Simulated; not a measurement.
# InAs (wurtzite): the structure under pressure

The task, for InAs (wurtzite): follow the structure under pressure.

Computed with the unnamed code (DFT HSE06, scalar-relativistic, plane waves, PAW, unless a step's input says otherwise).

## (1) The structure to begin with

The structure is hexagonal, space group P6_3mc (No. 186). The conventional cell has a = 4.274 Å, b = 4.274 Å, c = 7.025 Å, α = 90.00°, β = 90.00°, γ = 120.00°. In (site symmetry 3m) is surrounded by 4 As at 2.62 to 2.63 Å. As (site symmetry 3m) is surrounded by 4 In at 2.62 to 2.63 Å.

Structure file:

```xyz
4
Lattice="4.2740 0.0000 0.0000 -2.1370 3.7014 0.0000 0.0000 0.0000 7.0250" Properties=species:S:1:pos:R:3 pbc="T T T"
In    0.0000    2.4676    0.0000
In    2.1370    1.2338    3.5125
As    0.0000    2.4676    2.6344
As    2.1370    1.2338    6.1469
```

## (2) Cell and atoms relaxed at 0 GPa

The input, input.yaml:

```yaml
crystal:
  lattice:
    - [4.274, 0.0, 0.0]
    - [-2.137, 3.7013925758, 0.0]
    - [0.0, 0.0, 7.025]
  atoms:
    - { symbol: In, position: [0.3333333333, 0.6666666667, 0.0] }
    - { symbol: In, position: [0.6666666667, 0.3333333333, 0.5] }
    - { symbol: As, position: [0.3333333333, 0.6666666667, 0.375] }
    - { symbol: As, position: [0.6666666667, 0.3333333333, 0.875] }
scf:
  occupations: { method: gaussian, width: 0.02 }
output:
  forces: true
  stress: true
  eigenvalues: true
  write_density: true
  write_potential: true
  elf: true
  volumetric_format: npy
hamiltonian:
  xc: hse06
basis:
  ecutwfc: 500
kpoints:
  mp_grid: { grid: [6, 6, 4] }
relax:
  f_tol: 0.002
  max_steps: 60
  cell: { stress_tol: 0.02, p_target: 0 }
```

Run with:

```console
$ dft run input.yaml --threads 8 --pin off --max-ram 16384MiB --backend cpu --events-out ev --progress --plain --runs-dir out
```

Log:

```text
Warning: RAYON_NUM_THREADS=8 ignored (pool sized by the plan → 8); use --threads N
Engine: dft, aarch64-unknown-linux-gnu
Pseudopotentials: kind: paw
Pseudopotential: In, paw, valence charge 13, recommended cutoff 420 eV (normal), In.paw
Pseudopotential: As, paw, valence charge 15, recommended cutoff 420 eV (normal), As.paw
Functional definition: HSE06
  parameter a = 0.25
  parameter omega = 0.11/bohr
  exchange = pbe_x - a*pbe_x_sr(omega) + a*exact_x_sr(omega)
  correlation = pbe_c
Crystal: 4 atoms, lattice volume = 111.134 Å³
Basis set: ecut = 500 eV, 2803 PW (Γ), exchange–correlation on 64×64×108 points (8 copies of the dense FFT grid, shifted against one another)
Bands: 34, of which v1, the nominal top of the filled ones, is band 28 counted from 1 (27 counted from 0)
Symmetry: 12 space group operations
Space group: P63mc (ITA 186), of the structure as read, at distance tolerance 4.8e-5 Å
k-points: 21 of 144 (time reversal used)
Non-local potential: In, projectors of the file, l = 0: 2, l = 1: 2, l = 2: 2, l = 3: 2
Non-local potential: As, projectors of the file, l = 0: 2, l = 1: 2, l = 2: 3, l = 3: 1
PAW form: soft (Blöchl's): semilocal exchange-correlation on the pseudo side does not see the compensation charge
PAW frozen core: In, regenerated for the run's functional, and the local potential with it (the file was generated under x = pbe(κ = 0.804, μ = 0.2195149727645171), c = pbe(β = 0.06672455060314922))
PAW frozen core: As, regenerated for the run's functional, and the local potential with it (the file was generated under x = pbe(κ = 0.804, μ = 0.2195149727645171), c = pbe(β = 0.06672455060314922))
PAW one-centre angular grid: In, 590 points (default); XC on 64 Gauss nodes
PAW one-centre angular grid: As, 590 points (default); XC on 64 Gauss nodes
Initial density: superposition of atomic densities (neutral atoms: chi_scale 0, normalization atom), corrected by the library's trained network
Initial wavefunctions: pseudopotential atomic-orbital guess
Functional: x = pbe(κ = 0.804, μ = 0.2195149727645171), c = pbe(β = 0.06672455060314922), warm-up for x = pbe(κ = 0.804, μ = 0.2195149727645171) + 0.25 (exact − pbe) at short range (hse, ω = 0.20786987370883472 Å⁻¹), c = pbe(β = 0.06672455060314922); HSE06 as pw.x's `hse` composes it (authors' and Libxc's form: `xc: wpbeh`)
SCF iter   1: F=—  HF=-20908.819038 eV  |F-HF|=—  |Δ(HF+E_count)|=         —  Δρ=2.22e-3  dr2=1.21e-2  ethr=1.77e-3  ⟨swp⟩=9.4  Hψ=3080  notcnv=0
preconditioner: auto → Kerker (q_TF=auto, 2.434 Å⁻¹)  [metal: Δε(μ)=0.000 eV  Ē_g=14.017 eV  σ=0.020 eV  W_gap=0.00  n_scr=22 (ndim 8)  ℏωp=21.1 eV  f_vac=0.097  D(μ)=0.78/eV (n_scr^D=2)]
SCF iter   2: F=—  HF=-20908.816345 eV  |F-HF|=—  |Δ(HF+E_count)|=   2.69e-3  Δρ=1.15e-3  dr2=3.38e-3  ethr=2.16e-5  ⟨swp⟩=5.4  Hψ=1906  notcnv=0  defer=24
SCF iter   3: F=—  HF=-20908.815723 eV  |F-HF|=—  |Δ(HF+E_count)|=   6.22e-4  Δρ=4.86e-4  dr2=6.31e-4  ethr=6.03e-6  ⟨swp⟩=3.9  Hψ=1691  notcnv=0  defer=6
SCF iter   4: F=—  HF=-20908.815682 eV  |F-HF|=—  |Δ(HF+E_count)|=   4.17e-5  Δρ=2.14e-4  dr2=8.54e-5  ethr=1.13e-6  ⟨swp⟩=4.0  Hψ=1730  notcnv=0  defer=1
SCF iter   5: F=—  HF=-20908.815740 eV  |F-HF|=—  |Δ(HF+E_count)|=   5.79e-5  Δρ=1.01e-4  dr2=2.66e-5  ethr=1.53e-7  ⟨swp⟩=4.0  Hψ=1692  notcnv=0  defer=1
iter 6 solved again at ethr=3.65e-9 eV; its pass at ethr=4.76e-8 eV (dr2=2.05e-6 eV) is discarded
SCF iter   6: F=—  HF=-20908.815761 eV  |F-HF|=—  |Δ(HF+E_count)|=   2.10e-5  Δρ=3.56e-5  dr2=2.08e-6  ethr=3.65e-9  ⟨swp⟩=4.0  Hψ=3206  notcnv=0
SCF iter   7: F=—  HF=-20908.815764 eV  |F-HF|=—  |Δ(HF+E_count)|=   3.33e-6  Δρ=8.99e-6  dr2=1.43e-7  ethr=3.65e-9  ⟨swp⟩=4.0  Hψ=1538  notcnv=0
SCF iter   8: F=—  HF=-20908.815764 eV  |F-HF|=—  |Δ(HF+E_count)|=   3.86e-7  Δρ=3.86e-6  dr2=3.02e-8  ethr=2.55e-10  ⟨swp⟩=4.0  Hψ=1914  notcnv=0
SCF iter   9: F=—  HF=-20908.815764 eV  |F-HF|=—  |Δ(HF+E_count)|=   6.11e-8  Δρ=1.15e-6  dr2=1.90e-9  ethr=5.40e-11  ⟨swp⟩=3.7  Hψ=1543  notcnv=0
SCF iter  10: F=—  HF=-20908.815764 eV  |F-HF|=—  |Δ(HF+E_count)|=   1.23e-9  Δρ=3.79e-7  dr2=2.90e-10  ethr=3.40e-12  ⟨swp⟩=4.0  Hψ=1876  notcnv=0
SCF iter  11: F=—  HF=-20908.815764 eV  |F-HF|=—  |Δ(HF+E_count)|=  1.20e-10  Δρ=2.41e-7  dr2=7.74e-11  ethr=1.00e-12  ⟨swp⟩=4.0  Hψ=1828  notcnv=0
SCF iter  12: F=—  HF=-20908.815764 eV  |F-HF|=—  |Δ(HF+E_count)|=  7.28e-12  Δρ=7.55e-8  dr2=1.26e-11  ethr=1.00e-12  ⟨swp⟩=2.0  Hψ=1304  notcnv=0
SCF iter  13: F=-20908.815764 eV  HF=-20908.815764 eV  |F-HF|=3.64e-12  |Δ(HF+E_count)|=  2.18e-11  Δρ=4.47e-8  dr2=2.58e-12  ethr=1.00e-12  ⟨swp⟩=2.0  Hψ=1303  notcnv=0
SCF 1 converged in 13 iterations: F = -20908.815764 eV  dr2 = 2.58e-12
Initial density: handed on by an earlier stage of this run
Initial wavefunctions: those handed on with the density
Functional: x = pbe(κ = 0.804, μ = 0.2195149727645171) + 0.25 (exact − pbe) at short range (hse, ω = 0.20786987370883472 Å⁻¹), c = pbe(β = 0.06672455060314922); HSE06 as pw.x's `hse` composes it (authors' and Libxc's form: `xc: wpbeh`)
Exchange kernel: α = 0.2500, screened, ω = 0.2079 Å⁻¹, Wigner–Seitz truncation, v(0) = 1046.8745 eV·Å³, q-mesh 6×6×4, nearest image of the exchange supercell L = 25.64 Å, pair-density grid 24×24×36, without the augmentation charges, whose exchange is taken in its separable form by FFT convolution over the k-point mesh (sized by the pseudopotential files, 27×27×54 at the most), smooth part of the exact exchange by density-matrix convolution
Frozen-core exchange: fock
iter 1 solved again at ethr=3.17e-5 eV; its pass at ethr=1.00e-1 eV (dr2=1.77e-2 eV) is discarded
SCF iter   1: F=—  HF=-20919.284368 eV  |F-HF|=—  |Δ(HF+E_count)|=         —  Δρ=6.17e-3  dr2=2.28e-2  ethr=3.17e-5  ⟨swp⟩=5.1  Hψ=4382  notcnv=0
preconditioner: auto → none  [insulator: Δε(μ)=0.449 eV  Ē_g=15.938 eV  σ=0.020 eV  W_gap=1.00  n_scr=22 (ndim 8)  ℏωp=21.1 eV  f_vac=0.090  D(μ)=0.00/eV (n_scr^D=0)]
SCF iter   2: F=—  HF=-20919.284286 eV  |F-HF|=—  |Δ(HF+E_count)|=   8.20e-5  Δρ=3.08e-3  dr2=4.49e-3  ethr=3.17e-5  ⟨swp⟩=4.4  Hψ=2066  notcnv=0  defer=2
SCF iter   3: F=—  HF=-20919.284538 eV  |F-HF|=—  |Δ(HF+E_count)|=   2.52e-4  Δρ=7.91e-4  dr2=3.23e-4  ethr=7.91e-6  ⟨swp⟩=3.6  Hψ=1743  notcnv=0  defer=2
SCF iter   4: F=—  HF=-20919.284515 eV  |F-HF|=—  |Δ(HF+E_count)|=   2.35e-5  Δρ=2.47e-4  dr2=3.68e-5  ethr=5.74e-7  ⟨swp⟩=4.0  Hψ=1938  notcnv=0
SCF iter   5: F=-20919.284491 eV  HF=-20919.284492 eV  |F-HF|=1.21e-6  |Δ(HF+E_count)|=   2.27e-5  Δρ=2.55e-5  dr2=7.31e-7  ethr=6.54e-8  ⟨swp⟩=3.1  Hψ=1784  notcnv=0  defer=2
SCF 2 stopped early in 5 iterations: F = -20919.284491 eV  dr2 = 7.31e-7
  Residual-converged pass: ⟨swp⟩=4.3  Hψ=2078  notcnv=0  max |occ|·‖R‖ = 6.7e-6 eV (tolerance 6.7e-6 eV)  dr2=6.30e-7  dr2_onsite=6.74e-7  max |Δocc| = 1.2e-87
hybrid outer 1: dexx = +1.895e-2 eV, tail = 9.17e-5 eV
Exchange kernel: α = 0.2500, screened, ω = 0.2079 Å⁻¹, Wigner–Seitz truncation, v(0) = 1046.8745 eV·Å³, q-mesh 6×6×4, nearest image of the exchange supercell L = 25.64 Å, pair-density grid 24×24×36, without the augmentation charges, whose exchange is taken in its separable form by FFT convolution over the k-point mesh (sized by the pseudopotential files, 27×27×54 at the most), smooth part of the exact exchange by density-matrix convolution
Frozen-core exchange: fock
SCF iter   1: F=—  HF=-20919.284741 eV  |F-HF|=—  |Δ(HF+E_count)|=         —  Δρ=6.37e-5  dr2=2.33e-6  ethr=8.19e-7  ⟨swp⟩=4.9  Hψ=1594  notcnv=0
preconditioner: auto → none  [insulator: Δε(μ)=0.554 eV  Ē_g=15.921 eV  σ=0.020 eV  W_gap=1.00  n_scr=22 (ndim 8)  ℏωp=21.1 eV  f_vac=0.091  D(μ)=0.00/eV (n_scr^D=0)]
SCF iter   2: F=—  HF=-20919.284743 eV  |F-HF|=—  |Δ(HF+E_count)|=   2.09e-6  Δρ=3.25e-5  dr2=8.50e-7  ethr=3.92e-9  ⟨swp⟩=4.4  Hψ=2465  notcnv=0
SCF iter   3: F=—  HF=-20919.284743 eV  |F-HF|=—  |Δ(HF+E_count)|=   1.37e-7  Δρ=9.31e-6  dr2=5.63e-8  ethr=1.49e-9  ⟨swp⟩=3.0  Hψ=1422  notcnv=0  defer=1
SCF iter   4: F=—  HF=-20919.284743 eV  |F-HF|=—  |Δ(HF+E_count)|=   5.74e-9  Δρ=2.10e-6  dr2=6.64e-9  ethr=9.29e-11  ⟨swp⟩=4.0  Hψ=1537  notcnv=0
SCF iter   5: F=—  HF=-20919.284743 eV  |F-HF|=—  |Δ(HF+E_count)|=  2.80e-10  Δρ=1.14e-6  dr2=1.84e-9  ethr=1.15e-11  ⟨swp⟩=4.0  Hψ=1921  notcnv=0
SCF iter   6: F=-20919.284743 eV  HF=-20919.284743 eV  |F-HF|=2.36e-10  |Δ(HF+E_count)|=  6.44e-10  Δρ=4.78e-7  dr2=3.06e-10  ethr=3.20e-12  ⟨swp⟩=3.0  Hψ=1358  notcnv=0
SCF 3 stopped early in 6 iterations: F = -20919.284743 eV  dr2 = 3.06e-10
  Residual-converged pass: ⟨swp⟩=4.0  Hψ=1942  notcnv=0  max |occ|·‖R‖ = 4.4e-7 eV (tolerance 4.7e-7 eV)  dr2=2.57e-10  dr2_onsite=3.80e-11  max |Δocc| = 8.7e-91
hybrid outer 2: dexx = +1.073e-6 eV, tail = 2.81e-8 eV, Δε = 3.06e-3 eV (about 9.33e-5 eV left of the loop's levels), ΔF = 1.23e-3 eV/Å (tail 5.22e-4)
Exchange kernel: α = 0.2500, screened, ω = 0.2079 Å⁻¹, Wigner–Seitz truncation, v(0) = 1046.8745 eV·Å³, q-mesh 6×6×4, nearest image of the exchange supercell L = 25.64 Å, pair-density grid 24×24×36, without the augmentation charges, whose exchange is taken in its separable form by FFT convolution over the k-point mesh (sized by the pseudopotential files, 27×27×54 at the most), smooth part of the exact exchange by density-matrix convolution
Frozen-core exchange: fock
SCF iter   1: F=—  HF=-20919.284743 eV  |F-HF|=—  |Δ(HF+E_count)|=         —  Δρ=9.85e-7  dr2=7.34e-10  ethr=2.50e-10  ⟨swp⟩=8.6  Hψ=1978  notcnv=0
preconditioner: auto → none  [insulator: Δε(μ)=0.555 eV  Ē_g=15.922 eV  σ=0.020 eV  W_gap=1.00  n_scr=22 (ndim 8)  ℏωp=21.1 eV  f_vac=0.091  D(μ)=0.00/eV (n_scr^D=0)]
SCF iter   2: F=—  HF=-20919.284743 eV  |F-HF|=—  |Δ(HF+E_count)|=  5.86e-10  Δρ=4.46e-7  dr2=1.31e-10  ethr=1.23e-12  ⟨swp⟩=4.4  Hψ=2423  notcnv=0
SCF iter   3: F=—  HF=-20919.284743 eV  |F-HF|=—  |Δ(HF+E_count)|=  1.82e-11  Δρ=1.42e-7  dr2=8.54e-12  ethr=1.00e-12  ⟨swp⟩=2.0  Hψ=1302  notcnv=0
SCF iter   4: F=-20919.284743 eV  HF=-20919.284743 eV  |F-HF|=0.00e0  |Δ(HF+E_count)|=    0.00e0  Δρ=5.28e-8  dr2=1.31e-12  ethr=1.00e-12  ⟨swp⟩=2.0  Hψ=1302  notcnv=0
SCF 4 converged in 4 iterations: F = -20919.284743 eV  dr2 = 1.31e-12
  Residual-converged pass: ⟨swp⟩=4.9  Hψ=2325  notcnv=0  max |occ|·‖R‖ = 1.0e-8 eV (tolerance 1.0e-8 eV)  dr2=9.56e-13  dr2_onsite=2.75e-13  max |Δocc| = 5.8e-94
hybrid outer 3: dexx = +4.282e-10 eV, tail = 7.80e-12 eV, Δε = 3.53e-5 eV (about 1.06e-6 eV left of the loop's levels), ΔF = 1.41e-5 eV/Å (tail 6.81e-6)
relax step   1: F+E_penalty+E_count = -20919.28474281 eV  Δ(F+E_penalty+E_count) = +0.000e0 eV  max|allowed force component| = 3.841e-2 eV/Å  Δτ_max = 0.0000 Å  P = +1.530 GPa  Ω = 111.134 Å³  (28 SCF iters, accepted)
[... 47 lines left out ...]
relax step   2: F+E_penalty+E_count = -20919.29418372 eV  Δ(F+E_penalty+E_count) = -9.441e-3 eV  max|allowed force component| = 1.320e-2 eV/Å  Δτ_max = 0.0013 Å  P = -0.741 GPa  Ω = 115.441 Å³  energy of the carried Pulay correction = -2.856e-4 eV  (20 SCF iters, accepted)
[... 40 lines left out ...]
relax step   3: F+E_penalty+E_count = -20919.29782206 eV  Δ(F+E_penalty+E_count) = -3.638e-3 eV  max|allowed force component| = 1.244e-3 eV/Å  Δτ_max = 0.0008 Å  P = -0.035 GPa  Ω = 114.001 Å³  energy of the carried Pulay correction = -1.913e-4 eV  (18 SCF iters, accepted)
[... 34 lines left out ...]
relax step   4: F+E_penalty+E_count = -20919.29783502 eV  Δ(F+E_penalty+E_count) = -1.296e-5 eV  max|allowed force component| = 1.195e-3 eV/Å  Δτ_max = 0.0004 Å  P = +0.001 GPa  Ω = 113.929 Å³  energy of the carried Pulay correction = -1.866e-4 eV  (14 SCF iters, accepted)
[... 21 lines left out ...]
relax step   5: F+E_penalty+E_count = -20919.29802557 eV  Δ(F+E_penalty+E_count) = -1.906e-4 eV  max|allowed force component| = 1.188e-3 eV/Å  Δτ_max = 0.0000 Å  P = +0.002 GPa  Ω = 113.929 Å³  stress off target by 6.48e-3 GPa  SCF on the basis re-selected at this cell (its energy is not comparable with the rows above)  (8 SCF iters)
basis re-selected at this cell: Δ(F+E_penalty+E_count) = -1.906e-4 eV, ΔP = +0.001 GPa vs the last step (what re-selecting the basis moved, of the pressure what is left beyond the Pulay correction that the steps carried, after the strain that the cell walked since its last selection, with what the two solves' SCF thresholds leave and, on support functions, any second-order correction that the steps lacked; it is no measure of the basis error at this ecutwfc). This SCF's stress stands 6.48e-3 GPa from its target on what of the cell is left free (relax.cell.stress_tol is 2.00e-2 GPa) and its largest allowed force component is 1.19e-3 eV/Å (relax.f_tol is 2.00e-3 eV/Å): within both
hybrid SCF converged: 2 outer / 8 inner (+0 warm-up), last move |dexx| = 7.84e-12 eV, tail = 7.69e-12 eV
Stability not checked: this state was not tested for a lower state beside it, because the functional holds exact exchange (a hybrid, or Hartree-Fock), whose exchange loop this test does not read (fock_operator; see scf.lower_state_search)
Free energy (F): -20919.298026 eV
Frozen-core exchange: fock
Harris-Foulkes:  -20919.298026 eV  (|F-HF|=2.55e-10)
Internal energy: -20919.298026 eV  (E = F + TS)
E sigma→0 (E₀):  -20919.298026 eV
Fermi energy:    7.321056 eV
--- Per-component energies (eV) ---
  E_band       = -775.331153
  E_kinetic    = 691.378208
  E_local      = -6648.380808  (includes V_loc(G=0)·N_el)
  E_nonlocal   = -607.108238
  E_hartree    = 3214.797184
  E_xc         = -468.871548
  E_vxc        = -284.863792  (∫ρ·V_xc dr)
  E_exx        = -187.045003  (= α·E_x^exact, valence–valence)
  E_paw        = -11924.467523  (= ΣΔE_a)
  E_vpaw       = 18.139168  (= ΣTr[D̂ρ^β])
  E_aug_tail   = 0.000001  (compensation charges beyond the density's cutoff)
  E_ewald      = -4989.102268
  E_core_change = -0.498030  (= ΣΔE_core)
  E_smearing   = -0.000000  (= −TS)
  E_closure    = -0.000000  (closes the sum)
  Σ components = -20919.298026   (vs F -20919.298026, Δ=0.00e0)
--- Forces (eV/Å), atoms counted from 1 ---
  atom   1  In    -0.00000000     0.00000000    -0.00118827
  atom   2  In    -0.00000000    -0.00000000    -0.00118827
  atom   3  As    -0.00000000     0.00000000     0.00118814
  atom   4  As    -0.00000000    -0.00000000     0.00118814
  max |Σ_I F_I| component: 2.65e-7 eV/Å
--- Stress (GPa, compression-positive) ---
        0.006476       0.000000       0.000000
        0.000000       0.006476       0.000000
        0.000000       0.000000      -0.005469
  P = ⅓ Tr σ = 0.0025 GPa (0.025 kbar)
--- Band table (eV; the first three rows and the last of 21) ---
  k-point 0: bands = ["-31.3113", "-31.3113", "-31.3084", "-31.3084", "-31.3084", "-31.3084", "-31.3008", "-31.3008", "-31.3006", "-31.3006", "-9.1636", "-9.0647", "-9.0600", "-9.0600", "-9.0410", "-9.0410", "-8.9511", "-8.9511", "-8.9315", "-8.9315", "-5.7634", "-4.2381", "0.9606", "6.0081", "6.0081", "7.0084", "7.1186", "7.1186", "7.5228", "8.4302", "11.5874", "11.5874", "11.9327", "13.2390"]
[... 3 lines left out ...]
--- Relaxed structure (4 steps of the walk, 4 accepted, 1 SCFs on fresh bases) ---
  F+E_penalty+E_count = -20919.29802557 eV   max|allowed force component| = 1.188e-3 eV/Å   (the final SCF, on the basis selected at the relaxed cell)
  cell:  # Å, volume = 113.9291 Å³
    - [4.312352136970354, -7.096570915307007e-19, -1.2632371366413416e-18]
    - [-2.156176068485177, 3.7346065006804374, 6.316185683206694e-19]
    - [-2.076331512605309e-18, -1.8760607171217214e-34, 7.074173741973484]
  atoms:
    - { symbol: In, position: [0.33333333333333326, 0.6666666666666665, 0.0001405517517208326] }
    - { symbol: In, position: [0.6666666666666665, 0.33333333333333326, 0.5001405517517209] }
    - { symbol: As, position: [0.33333333333333326, 0.6666666666666665, 0.37485944824827927] }
    - { symbol: As, position: [0.6666666666666665, 0.33333333333333326, 0.8748594482482791] }
```

It took 3 min on 8 threads of Arm Neoverse V1, shared host; peak memory 4.6 GiB.

Step by step:

| step | E - E(step 1) (eV/cell) | largest force component (eV/Å) | pressure (GPa) | volume (Å³) |
| --- | --- | --- | --- | --- |
| 1 | 0.0000 | 0.0384 | 1.53 | 111.13 |
| 2 | -0.0094 | 0.0132 | -0.74 | 115.44 |
| 3 | -0.0131 | 0.0012 | -0.03 | 114.00 |
| 4 | -0.0131 | 0.0012 | 0.00 | 113.93 |
| 5 | -0.0133 | 0.0012 | 0.00 | 113.93 |

Step 1 is the start. Step 5 repeats the geometry before it on a plane-wave basis chosen anew for that cell, so its energy need not be comparable with the rows above.

«Before» is this run's own start.

|  | before | after | change |
| --- | --- | --- | --- |
| a (Å) | 4.274 | 4.312 | +0.9 % |
| b (Å) | 4.274 | 4.312 | +0.9 % |
| c (Å) | 7.025 | 7.074 | +0.7 % |
| volume (Å³/atom) | 27.78 | 28.48 | +2.5 % |
| shortest distance (Å) | 2.619 | 2.643 | +0.9 % |
| space group (0.01 Å) | P6_3mc | P6_3mc | same |

The run keeps the 12 symmetry operations of the start, so it could not have lowered the symmetry.

Density in a lattice plane of the grid's cell (edges 4.31 and 7.07 Å, at 0.333 of the third edge), which holds In and As.

Ten even steps from ' ' (0.02 e/Å³) to '@' (22.46 e/Å³):
```
                  ::..      
                --@@##::    
                --@@##::    
                  ::..      
                            
                            
                            
                            
                ..--::..    
                ::++==::    
                ..--::..    
                            
                            
                            
                            
                            
                            
                            
                            
                            
```
Columns run along the first of these edges and rows up along the second, over one cell in 14 and 20 even steps from the bottom left corner. Atoms in the plane (fractional): In at (0.67, 0.50), As at (0.67, 0.87).

ELF in the same plane.

Ten even steps from '0' (0.00) to '9' (0.72):
```
63224899756899
84235998422599
74225898422589
62113788756888
41002589999997
20001368999975
10000233333333
21111223322322
33443333100232
46666432000133
68888533100233
88888733333324
78788743233235
67776542222234
45655321000112
23443100000001
12222110000001
22222223333332
32222467777775
43223699888898
```
Columns run along the first of these edges and rows up along the second, over one cell in 14 and 20 even steps from the bottom left corner. Atoms in the plane (fractional): In at (0.67, 0.50), As at (0.67, 0.87).

Both are smooth fields of the valence electrons: close to the nuclei they are not physical.

Maxima of ELF outside the ion cores: 0.78 on the As–In line, 1.1 Å from As.

[end of part 1 of 3]
